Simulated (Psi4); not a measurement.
# [SiCl3]+ (SMILES Cl[Si+](Cl)Cl): HSE06/aug-cc-pVDZ

What is the energy change on altering one bond length of [SiCl3]+ at HSE06/aug-cc-pVDZ? 

Program for the calculation: Psi4 1.11.

### 1 The structure to begin with

[SiCl3]+ has 4 atoms, charge +1, and is taken as a singlet. As SMILES, `Cl[Si+](Cl)Cl`. The shape is that of a PBE0-D4/def2-TZVP optimisation.

Bond lengths: Cl1–Si2 1.947 Å, Si2–Cl3 1.947 Å, Si2–Cl4 1.947 Å. Angles: Cl1–Si2–Cl3 120.0°, Cl1–Si2–Cl4 120.0°, Cl3–Si2–Cl4 120.0°.

### 2 Energy and forces at HSE06/aug-cc-pVDZ

job.py

```python
import psi4

psi4.set_memory('2200 MB')
psi4.set_num_threads(1)
psi4.core.set_output_file('output.dat', False)

m = psi4.geometry("""
1 1
Cl
Si 1 1.946882
Cl 2 1.946883 1 119.99894
Cl 2 1.946883 1 119.99844 3 -179.98095
symmetry c1
""")

options = {'basis': 'aug-cc-pVDZ', 'reference': 'rks', 'puream': True, 'e_convergence': 1e-09, 'd_convergence': 1e-08, 'scf_type': 'pk', 'dft_radial_points': 99, 'dft_spherical_points': 590}
psi4.set_options(options)

result, w = psi4.gradient('hse06', molecule=m, return_wfn=True)
psi4.oeprop(w, 'DIPOLE', 'MAYER_INDICES', 'QUADRUPOLE', title='HSE06')
print('gradient / Eh bohr^-1')
print(result.np.round(6))
print(f'energy = {w.energy():.10f} Eh')
for k, v in sorted(psi4.core.scalar_variables().items()):
    print(f'{k:45s} {v:18.10f}')
```

Run with:

```sh
$ python job.py
```

output.dat:

```text
[...]
  Running in c1 symmetry.
[...]
  Nuclear repulsion =  330.127184992631328
[...]
  Multiplicity = 1
[...]
  Nalpha       = 32
  Nbeta        = 32
[...]
    Number of basis functions: 108
[...]
   @RKS iter   1: -1669.39022844589454    5.77064e-01   1.99796e-03 DIIS/ADIIS
[...]
   @RKS iter   8: -1669.41280939990884   -1.18234e-11   8.42419e-09 DIIS
[...]
    Orbital Energies [Eh]
    ---------------------
    Doubly Occupied:
       1A   -101.968006     2A   -101.968005     3A   -101.968002
       4A    -66.645890     5A     -9.777788     6A     -9.777773
       7A     -9.777771     8A     -7.508851     9A     -7.508850
      10A     -7.508848    11A     -7.502387    12A     -7.502387
      13A     -7.502384    14A     -7.500734    15A     -7.500733
      16A     -7.500729    17A     -5.695836    18A     -4.032591
      19A     -4.028785    20A     -4.028785    21A     -1.129894
      22A     -1.089884    23A     -1.089881    24A     -0.769952
      25A     -0.673272    26A     -0.673269    27A     -0.623820
      28A     -0.588022    29A     -0.588021    30A     -0.577202
      31A     -0.577199    32A     -0.553840
[...]
  @RKS Final Energy: -1669.41280939990884
   => Energetics <=
    Nuclear Repulsion Energy =            330.1271849926313280
    One-Electron Energy =               -2949.6276435705508447
    Two-Electron Energy =                1030.3483513099256470
    DFT Exchange-Correlation Energy =     -80.2607021319147691
    Empirical Dispersion Energy =           0.0000000000000000
    VV10 Nonlocal Energy =                  0.0000000000000000
    Total Energy =                      -1669.4128093999088378
[...]
  -Total Gradient:
     Atom            X                  Y                   Z
    ------   -----------------  -----------------  -----------------
       1       -0.000005969766     0.000000703172     0.016306165547
       2        0.000013188056     0.000000101233     0.000000301412
       3       -0.000005996926     0.014116826288    -0.008153772331
       4       -0.000001264219    -0.014117256993    -0.008154718026
[...]
 Multipole Moments:
 ------------------------------------------------------------------------------------
     Multipole            Electronic (a.u.)      Nuclear  (a.u.)        Total (a.u.)
 ------------------------------------------------------------------------------------
 L = 1.  Multiply by 2.5417464519 to convert [e a0] to [Debye]
 Dipole X            :          0.0001007            0.0001113            0.0002120
 Dipole Y            :         -0.0000032           -0.0000017           -0.0000049
 Dipole Z            :          0.0000301            0.0000151            0.0000452
 Magnitude           :                                                    0.0002168
 L = 2.  Multiply by 1.3450342976 to convert [e a0^2] to [Debye ang]
 Quadrupole XX       :        -32.6618558            0.0000141          -32.6618417
 Quadrupole XY       :          0.0566456           -0.0573816           -0.0007361
[...]
```

Standard output:

```text
gradient / Eh bohr^-1
[[-6.0000e-06  1.0000e-06  1.6306e-02]
 [ 1.3000e-05  0.0000e+00  0.0000e+00]
 [-6.0000e-06  1.4117e-02 -8.1540e-03]
 [-1.0000e-06 -1.4117e-02 -8.1550e-03]]
energy = -1669.4128093999 Eh
CURRENT ENERGY                                  -1669.4128093999
CURRENT REFERENCE ENERGY                        -1669.4128093999
DD SOLVATION ENERGY                                 0.0000000000
DFT FUNCTIONAL TOTAL ENERGY                     -1669.4128093999
DFT TOTAL ENERGY                                -1669.4128093999
DFT VV10 ENERGY                                     0.0000000000
DFT XC ENERGY                                     -80.2607021319
GRID ELECTRONS ALPHA                               32.0000000752
GRID ELECTRONS BETA                                32.0000000752
GRID ELECTRONS TOTAL                               64.0000001504
NUCLEAR REPULSION ENERGY                          330.1271849926
ONE-ELECTRON ENERGY                             -2949.6276435706
PCM POLARIZATION ENERGY                             0.0000000000
PE ENERGY                                           0.0000000000
SCF ITERATION ENERGY                            -1669.4128093999
SCF ITERATIONS                                      8.0000000000
SCF TOTAL ENERGY                                -1669.4128093999
TWO-ELECTRON ENERGY                              1030.3483513099
XC GRID RADIAL POINTS                              99.0000000000
XC GRID SPHERICAL POINTS                          590.0000000000
XC GRID TOTAL POINTS                           226907.0000000000
```

Run time: 3 min. Hardware: 1 thread of AMD EPYC 7R43 (Zen 3), shared host; peak memory 1 GiB.

### 3 The distorted shape: a single-point energy at HSE06/aug-cc-pVDZ

cl3si.dat

```
memory 2200 MB

molecule mol {
  1 1
  Cl    -1.523602    -0.816105     1.206918
  Si     0.032398    -0.193905     0.215918
  Cl     1.804398    -0.863405     0.665518
  Cl    -0.216000     1.292000    -1.440300
  symmetry c1
  no_reorient
  no_com
}

set basis aug-cc-pVDZ
set puream true
set e_convergence 1e-09
set d_convergence 1e-08
set scf_type pk
set dft_radial_points 99
set dft_spherical_points 590

e, wfn = energy('hse06', return_wfn=True)
print_variables()
```

Run with:

```sh
$ psi4 cl3si.dat cl3si.out -n 1
```

cl3si.out:

```text
[...]
  Running in c1 symmetry.
[...]
  Nuclear repulsion =  315.293458268249083
[...]
  Multiplicity = 1
[...]
  Nalpha       = 32
  Nbeta        = 32
[...]
    Number of basis functions: 108
[...]
   @RKS iter   1: -1669.36189994777010    3.88556e-01   2.13723e-03 ADIIS/DIIS
[...]
   @RKS iter  10: -1669.39181906488875   -2.27374e-12   6.74118e-09 DIIS
[...]
    Orbital Energies [Eh]
    ---------------------
    Doubly Occupied:
       1A   -101.979968     2A   -101.979965     3A   -101.949424
       4A    -66.663589     5A     -9.789405     6A     -9.789396
       7A     -9.753519     8A     -7.520603     9A     -7.520600
      10A     -7.513964    11A     -7.513961    12A     -7.512319
      13A     -7.512316    14A     -7.486585    15A     -7.477620
      16A     -7.476372    17A     -5.708913    18A     -4.046162
      19A     -4.042269    20A     -4.041361    21A     -1.128550
      22A     -1.099595    23A     -1.041773    24A     -0.771439
      25A     -0.677238    26A     -0.649603    27A     -0.621388
      28A     -0.588066    29A     -0.586026    30A     -0.578666
      31A     -0.544052    32A     -0.536752
[...]
  @RKS Final Energy: -1669.39181906488875
   => Energetics <=
    Nuclear Repulsion Energy =            315.2934582682490827
    One-Electron Energy =               -2920.0425941969288033
    Two-Electron Energy =                1015.5461596353018194
    DFT Exchange-Correlation Energy =     -80.1888427715108918
    Empirical Dispersion Energy =           0.0000000000000000
    VV10 Nonlocal Energy =                  0.0000000000000000
    Total Energy =                      -1669.3918190648887503
[...]
 Multipole Moments:
 ------------------------------------------------------------------------------------
     Multipole            Electronic (a.u.)      Nuclear  (a.u.)        Total (a.u.)
 ------------------------------------------------------------------------------------
 L = 1.  Multiply by 2.5417464519 to convert [e a0] to [Debye]
 Dipole X            :         -2.8384497            2.9387207            0.1002709
 Dipole Y            :         16.9790133          -17.5788749           -0.5998617
 Dipole Z            :        -18.9265200           19.5948801            0.6683601
 Magnitude           :                                                    0.9036556
[...]
```

It took 80 s on 1 thread of AMD EPYC 7R43 (Zen 3), shared host; peak memory 0.99 GiB.

### 4 Summary of results

At HSE06/aug-cc-pVDZ:

| quantity | value |
| --- | --- |
| first shape: total energy | -1669.41281 Eh |
| first shape: HOMO energy | -15.07 eV |
| first shape: LUMO energy | -8.77 eV |
| first shape: HOMO–LUMO gap | 6.30 eV |
| first shape: largest force on an atom | 0.838 eV/Å |
| distorted shape: total energy | -1669.39182 Eh |
| distorted shape: HOMO energy | -14.61 eV |
| distorted shape: LUMO energy | -9.31 eV |
| distorted shape: HOMO–LUMO gap | 5.30 eV |
| energy change with the Si2–Cl4 bond stretched from 1.947 to 2.239 Å | 0.571 eV |

In words: With the Si2–Cl4 bond stretched from 1.947 to 2.239 Å the energy rises by 0.57 eV (55.1 kJ/mol). The first shape isn't relaxed at this level, so the change isn't measured from a minimum. The largest force (first shape) is 0.84 eV/Å: the shape isn't a stationary point for this species at this level.
